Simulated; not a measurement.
# CO at fixed geometry

One self-consistent run on CO (a strained cell with displaced atoms), nothing relaxed, to see the forces and stress that the distortion brings, and the levels of the distorted cell.

Computed, not measured: unnamed code, DFT, r2SCAN, no spin polarisation, plane waves, PAW.

**1. The system as given**

Cell: a = 5.674 Å, b = 5.663 Å, c = 5.419 Å, α = 88.96°, β = 89.14°, γ = 88.56°. Nearest neighbours (Å): C1: 1 O at 1.07; C2: 1 O at 1.14; C3: 1 O at 1.05; C4: 1 O at 0.89; O5: 1 C at 1.07; O6: 1 C at 1.14; O7: 1 C at 1.05; O8: 1 C at 0.89.

As a file:

```
C O
1.0
     5.67347    0.07098    0.04116
     0.07098    5.66225    0.04982
     0.04116    0.04982    5.41828
C O
4 4
Direct
  0.95681 0.95817 0.95464
  0.53453 0.04461 0.44744
  0.45514 0.54254 0.03499
  0.02863 0.47822 0.53194
  0.05594 0.05950 0.08030
  0.41066 0.95400 0.58369
  0.57991 0.44592 0.93073
  0.92451 0.56394 0.44344
```

The run starts from a saved solution of this cell (checkpoint.read), perhaps found on another mesh.

**2. The calculation**

Contents of input.yaml:

```yaml
crystal:
  lattice:
    - [5.67347015, 0.07098051, 0.04115924]
    - [0.07098051, 5.66225235, 0.04982077]
    - [0.04115924, 0.04982077, 5.41828277]
  atoms:
    - { symbol: C, position: [0.95681354, 0.95816708, 0.95463503] }
    - { symbol: C, position: [0.53453409, 0.04460872, 0.44744371] }
    - { symbol: C, position: [0.45514286, 0.54254298, 0.03498613] }
    - { symbol: C, position: [0.02863084, 0.47822157, 0.53193919] }
    - { symbol: O, position: [0.05594048, 0.05949875, 0.08030091] }
    - { symbol: O, position: [0.41065869, 0.9540017, 0.58368569] }
    - { symbol: O, position: [0.57991157, 0.44592321, 0.93073078] }
    - { symbol: O, position: [0.92450689, 0.56393696, 0.44344415] }
kpoints:
  mp_grid: { grid: [3, 3, 4], shift: [0.5, 0.5, 0.0] }
magnetization:
  spin_polarized: false
scf:
  occupations: { method: gaussian, width: 0.0871 }
  lower_state_search: "off"
  max_iter: 200
hamiltonian:
  pseudopotentials: { kind: paw }
  xc: r2scan
basis:
  ecutwfc: 500
  fft_grid_basis: typed
output:
  forces: true
  stress: true
  eigenvalues: true
  bader: true
  populations: true
  elf: true
  write_potential: true
  volumetric_format: npy
  dos:
    e_range: [-12, 8]
    de: 0.05
    projected: { site_lists: { C: [C], O: [O] } }
checkpoint:
  read: saved_state
```

The program printed:

```text
Warning: RAYON_NUM_THREADS=2 ignored (pool sized by the plan → 2); use --threads N
Engine: dft, x86_64-unknown-linux-gnu
Pseudopotentials: kind: paw
Pseudopotential: C, paw, valence charge 4, recommended cutoff 500 eV (meta_gga), C.paw
Pseudopotential: O, paw, valence charge 6, recommended cutoff 500 eV (meta_gga), O.paw
Functional definition: r2SCAN
  parameter k0 = 0.174
  parameter k1 = 0.065
  parameter a1 = 4.9479
  exchange = r2scan_x(k0 = k0, k1 = k1, a1 = a1)
  correlation = r2scan_c
Crystal: 8 atoms, lattice volume = 174.010 Å³
Basis set: ecut = 500 eV, 4425 PW (Γ), exchange–correlation on 180×180×160 points (64 copies of the dense FFT grid, shifted against one another)
Bands: 28, of which v1, the nominal top of the filled ones, is band 20 counted from 1 (19 counted from 0)
Symmetry: 1 space group operations
Space group: P1 (ITA 1), of the structure as read, at distance tolerance 5.6e-5 Å
k-points: 19 of 36 (time reversal used)
Non-local potential: C, projectors of the file, l = 0: 2, l = 1: 2, l = 2: 1
Non-local potential: O, projectors of the file, l = 0: 2, l = 1: 2, l = 2: 1
PAW form: soft (Blöchl's): semilocal exchange-correlation on the pseudo side does not see the compensation charge
PAW frozen core: C, regenerated for the run's functional (the file was generated under x = pbe(κ = 0.804, μ = 0.2195149727645171), c = pbe(β = 0.06672455060314922))
PAW frozen core: O, regenerated for the run's functional (the file was generated under x = pbe(κ = 0.804, μ = 0.2195149727645171), c = pbe(β = 0.06672455060314922))
PAW one-centre angular grid: C, 302 points (default); XC on 239 of its mesh's 2573 points in the sphere
PAW one-centre angular grid: O, 302 points (default); XC on 160 Gauss nodes
Initial density: read from a saved state, or passed on in memory by an earlier SCF of this step, an earlier step, the calling program or the single point that the run made first
Initial wavefunctions: pseudopotential atomic-orbital guess
Functional: x = r2scan, c = r2scan; τ floored in thin density (d = 2e-4 eV/Å³)
iter 1 solved again at ethr=1.73e-6 eV; its pass at ethr=3.10e-3 eV (dr2=6.91e-4 eV) is discarded
SCF iter   1: F=-3266.863041 eV  HF=-3266.790135 eV  |F-HF|=7.29e-2  |Δ(HF+E_count)|=         —  Δρ=2.01e-3  dr2=5.51e-4  dr2_τ=1.90e-3  ethr=1.73e-6  ⟨swp⟩=3.0  Hψ=4001  notcnv=0
preconditioner: auto → Resta (q_TF=auto, 2.135 Å⁻¹)  ε∞=2.8  [insulator: Δε(μ)=6.324 eV  Ē_g=11.914 eV  σ=0.087 eV  W_gap=1.00  n_scr=26 (ndim 8)  ℏωp=15.9 eV  f_vac=0.231  D(μ)=0.00/eV (n_scr^D=0)  ε∞_Penn≈2.8]
SCF iter   2: F=-3266.865849 eV  HF=-3266.855721 eV  |F-HF|=1.01e-2  |Δ(HF+E_count)|=   6.56e-2  Δρ=1.06e-3  dr2=1.53e-4  dr2_τ=2.65e-3  ethr=1.38e-6  ⟨swp⟩=2.0  Hψ=1140  notcnv=0
SCF iter   3: F=-3266.866234 eV  HF=-3266.866041 eV  |F-HF|=1.93e-4  |Δ(HF+E_count)|=   1.03e-2  Δρ=2.63e-4  dr2=2.33e-5  dr2_τ=3.49e-5  ethr=3.82e-7  ⟨swp⟩=2.0  Hψ=1140  notcnv=0
SCF iter   4: F=-3266.866196 eV  HF=-3266.866193 eV  |F-HF|=3.13e-6  |Δ(HF+E_count)|=   1.51e-4  Δρ=6.22e-5  dr2=4.88e-6  dr2_τ=1.01e-6  ethr=5.82e-8  ⟨swp⟩=2.0  Hψ=912  notcnv=0
SCF iter   5: F=-3266.866198 eV  HF=-3266.866197 eV  |F-HF|=1.06e-6  |Δ(HF+E_count)|=   4.25e-6  Δρ=2.52e-5  dr2=6.25e-7  dr2_τ=9.15e-8  ethr=1.22e-8  ⟨swp⟩=2.0  Hψ=893  notcnv=0
SCF iter   6: F=-3266.866198 eV  HF=-3266.866198 eV  |F-HF|=9.78e-8  |Δ(HF+E_count)|=   1.23e-6  Δρ=1.29e-5  dr2=2.57e-7  dr2_τ=3.18e-8  ethr=1.56e-9  ⟨swp⟩=2.0  Hψ=912  notcnv=0
SCF iter   7: F=-3266.866198 eV  HF=-3266.866198 eV  |F-HF|=3.30e-8  |Δ(HF+E_count)|=   7.31e-9  Δρ=3.77e-6  dr2=1.89e-8  dr2_τ=3.00e-9  ethr=2.50e-10  ⟨swp⟩=7.2  Hψ=3357  notcnv=0
SCF 1 converged in 7 iterations: F = -3266.866198 eV  dr2 = 1.89e-8
SCF converged after 7 iterations
Free energy (F): -3266.866198 eV
Harris-Foulkes:  -3266.866198 eV  (|F-HF|=3.30e-8)
Internal energy: -3266.866198 eV  (E = F + TS)
E sigma→0 (E₀):  -3266.866198 eV
Fermi energy:    -0.885469 eV
--- Per-component energies (eV) ---
  E_band       = -479.441582
  E_kinetic    = 1043.055585
  E_local      = -3296.579073  (includes V_loc(G=0)·N_el)
  E_nonlocal   = 324.658812
  E_hartree    = 1126.228246
  E_xc         = -465.481553
  E_vxc        = -665.421700  (∫ρ·V_xc dr)
  E_paw        = -1051.145964  (= ΣΔE_a)
  E_vpaw       = -183.794135  (= ΣTr[D̂ρ^β])
  E_aug_tail   = 0.004283  (compensation charges beyond the density's cutoff)
  E_vtau       = 46.174358  (kinetic-family band-sum trace: ∫τ·v_τ [+ j·A + Jᵃ·Aᵃ] dr)
  E_ewald      = -947.379675
  E_core_change = -0.226859  (= ΣΔE_core)
  E_smearing   = -0.000000  (= −TS)
  E_closure    = -0.000000  (closes the sum)
  Σ components = -3266.866198   (vs F -3266.866198, Δ=0.00e0)
--- Forces (eV/Å), atoms counted from 1 ---
  atom   1  C     -4.20086213    -4.26413034    -5.02740446
  atom   2  C     -0.76893553    -0.52991453     0.79595390
  atom   3  C     -8.31883764     6.48543163     6.74116004
  atom   4  C     45.21879268   -36.38789723    36.85502509
  atom   5  O      4.20755454     4.28974549     5.01741262
  atom   6  O      0.76018911     0.51818489    -0.77841134
  atom   7  O      8.29639813    -6.48992593    -6.75451764
  atom   8  O    -45.19434279    36.37851937   -36.84922838
  max |Σ_I F_I| component: 4.36e-5 eV/Å
--- Stress (GPa, compression-positive) ---
       31.664814     -22.002970      18.722825
      -22.002970      21.250193      -9.656921
       18.722826      -9.656921      22.598136
  P = ⅓ Tr σ = 25.1710 GPa (251.710 kbar)
--- Band table (eV; the first three rows and the last of 19) ---
  k-point 0: bands = ["-29.7085", "-27.4834", "-27.0526", "-26.1380", "-10.4820", "-10.4381", "-10.3290", "-10.2508", "-10.2208", "-10.1882", "-8.5022", "-8.4856", "-8.1676", "-8.1574", "-7.5921", "-7.5821", "-5.5425", "-4.7046", "-4.6327", "-4.0451", "2.2741", "2.6039", "3.1028", "3.4785", "3.7017", "3.8949", "5.5276", "5.6325"]
  k-point 1: bands = ["-29.7084", "-27.4834", "-27.0524", "-26.1380", "-10.4970", "-10.4086", "-10.3484", "-10.2625", "-10.2150", "-10.1940", "-8.5038", "-8.4880", "-8.1678", "-8.1498", "-7.6214", "-7.5779", "-5.4152", "-4.7712", "-4.6129", "-4.0980", "2.3487", "2.5640", "3.2642", "3.4266", "3.6598", "3.9666", "5.4737", "5.7097"]
  k-point 2: bands = ["-29.7083", "-27.4833", "-27.0522", "-26.1381", "-10.4793", "-10.4179", "-10.3457", "-10.2681", "-10.2340", "-10.1904", "-8.5158", "-8.4884", "-8.1837", "-8.1520", "-7.6184", "-7.5884", "-5.1186", "-4.9921", "-4.6039", "-4.1446", "2.4469", "2.5296", "3.2339", "3.5004", "3.7376", "3.9647", "5.5310", "5.6609"]
  k-point 18: bands = ["-29.7082", "-27.4830", "-27.0522", "-26.1380", "-10.5261", "-10.5015", "-10.3384", "-10.2522", "-10.1995", "-10.1616", "-8.5124", "-8.5060", "-8.1635", "-8.1498", "-7.5765", "-7.5676", "-5.0534", "-4.8390", "-4.8070", "-4.2129", "2.6342", "2.6805", "3.3377", "3.4052", "3.7154", "3.8183", "5.5520", "5.5942"]
--- Löwdin populations: 8 sites ---
  site symbol       q [e]
     0      C      3.7623
     1      C      3.7530
     2      C      3.7621
     3      C      3.7834
     4      O      6.0767
     5      O      6.1044
     6      O      6.0669
     7      O      5.9930
  spilling = 0.017456 (of n_electrons = 40.000000)
--- Bader charges: 8 sites ---
  site symbol  charge [e]  shift [e]
     0      C      1.2513     0.0046
     1      C      1.1949     0.0039
     2      C      1.2717     0.0056
     3      C      1.3718     0.0105
     4      O     -1.2521     0.0046
     5      O     -1.1964     0.0039
     6      O     -1.2725     0.0056
     7      O     -1.3687     0.0105
  estimated error of the sums over rays = 3.4e-4 e
```

Run time: 85 s. Hardware: 2 threads of an x86-64 CPU, shared host; peak memory 0.75 GiB.

**3. Forces and stress**

The largest forces, with each atom's nearest neighbour:

| atom | force (eV/Å) | nearest | distance (Å) | direction |
| --- | --- | --- | --- | --- |
| C4 | 68.754 | O8 | 0.89 | away from it |
| O8 | 68.730 | C4 | 0.89 | away from it |
| C3 | 12.518 | O7 | 1.05 | away from it |
| O7 | 12.513 | C3 | 1.05 | away from it |
| O5 | 7.828 | C1 | 1.07 | away from it |
| C1 | 7.817 | O5 | 1.07 | away from it |
| C2 | 1.227 | O6 | 1.14 | towards it |
| O6 | 1.205 | C2 | 1.14 | towards it |

Diagonalising the stress gives 2.37, 12.69, 60.45 GPa, so P = 25.17 GPa (positive in compression).

**4. States by energy**

Counts of states in windows (eV from the Fermi level; tetrahedra), total and projected:

| from | to | total | C s | C p | O p |
| --- | --- | --- | --- | --- | --- |
| -4.5 | -4.0 | 2.29 | 1.18 | 0.84 | 0.21 |
| -4.0 | -3.5 | 3.52 | 1.88 | 1.29 | 0.27 |
| -3.5 | -3.0 | 2.00 | 1.17 | 0.74 | 0.05 |
| -3.0 | -2.5 | 0.00 | 0.00 | 0.00 | 0.00 |
| -2.5 | -2.0 | 0.00 | 0.00 | 0.00 | 0.00 |
| -2.0 | -1.5 | 0.00 | 0.00 | 0.00 | 0.00 |
| -1.5 | -1.0 | 0.00 | 0.00 | 0.00 | 0.00 |
| -1.0 | -0.5 | 0.00 | 0.00 | 0.00 | 0.00 |
| -0.5 | 0.0 | 0.00 | 0.00 | 0.00 | 0.00 |
| 0.0 | 0.5 | 0.00 | 0.00 | 0.00 | 0.00 |
| 0.5 | 1.0 | 0.00 | 0.00 | 0.00 | 0.00 |
| 1.0 | 1.5 | 0.00 | 0.00 | 0.00 | 0.00 |
| 1.5 | 2.0 | 0.00 | 0.00 | 0.00 | 0.00 |
| 2.0 | 2.5 | 0.00 | 0.00 | 0.00 | 0.00 |
| 2.5 | 3.0 | 0.00 | 0.00 | 0.00 | 0.00 |
| 3.0 | 3.5 | 3.22 | 0.01 | 2.26 | 0.84 |
| 3.5 | 4.0 | 0.79 | 0.00 | 0.55 | 0.21 |
| 4.0 | 4.5 | 3.99 | 0.01 | 2.77 | 1.04 |

**5. Charges**

By element, from the tables in the log (a charge is positive for electrons lost):

| element | atoms | Bader charge (e) | Bader volume (Å³) | Löwdin charge (e) |
| --- | --- | --- | --- | --- |
| C | 4 | +1.19 to +1.37 | 17.7 to 19.1 | +0.22 to +0.25 |
| O | 4 | -1.37 to -1.20 | 20.9 to 22.1 | -0.11 to +0.01 |

The Löwdin projection spills 1.7 % of the electrons and depends on the orbitals chosen; where it disagrees with Bader's partition, neither is an observable.

**6. Fields in real space**

Maps in the plane spanned by b and c at height 0.056 along a (axes of the input's cell), one cell: b runs left to right (17 points from zero), c bottom to top (16 points), 89° apart. These are the smooth PAW fields, not the true ones near the nuclei.

Valence density. Ten steps from '0' (0.00 e/Å³) to '9' (7.76 e/Å³), finer at the low end (step k begins (100^(k/10) - 1)/99 of the way up):
```
66421000000001345
43210000000001244
22100000000000123
10000011211000011
00000123432100000
00001245653200000
00001257765310000
00001246676410000
00000135666420000
00000123454310000
01000001222100000
33310000011000001
67631000000000024
89852000000000135
99962000000001246
88742000000001246
```

ELF. Ten even steps from '0' (0.00) to '9' (0.99):
```
77753000000037765
55420000000018886
64200027750005898
63000499985000587
10003999997300012
00008999986410000
00029999535520000
00018997137631000
00004876577641000
00000345676530000
34300012344410001
78860000112100025
88985000000000147
76897200000000257
62787300000002468
87775100000015557
```

Atoms within 0.2 Å of the plane, in fractions of b and c: C at (0.48, 0.53), O at (0.06, 0.08).

Scans along the contacts give these minima of the density:

| contact | length (Å) | minimum at (fraction) | density (e/Å³) | ELF |
| --- | --- | --- | --- | --- |
| C4–O8 | 0.895 | no inner minimum | – | – |

**7. What came out**

| quantity | value |
| --- | --- |
| largest force | 68.754 eV/Å on C4 |
| pressure | 25.2 GPa |
| formation energy (elements from separate runs) | 0.47 eV/atom |
| gap (mesh) | 6.32 eV, direct |
| Bader charges | C +1.19 to +1.37, O -1.37 to -1.20 e |

What this shows: It is gapped: 6.32 eV, direct at the points sampled. Forces reach 68.8 eV/Å, so the geometry is far from rest and the levels are not those of the relaxed cell. C loses most charge (+1.27 e on average) and O gains most (-1.27 e). The atoms are not at rest: the largest force, 68.75 eV/Å, acts on C4. The geometry is far from any minimum; its shortest contact is 0.89 Å. Against the elements' reference phases (C graphite, O2 molecule; separate runs with the same functional) the formation energy is 0.47 eV per atom, so at this geometry it is not bound against them.

Caveats: atoms or cell far from equilibrium.
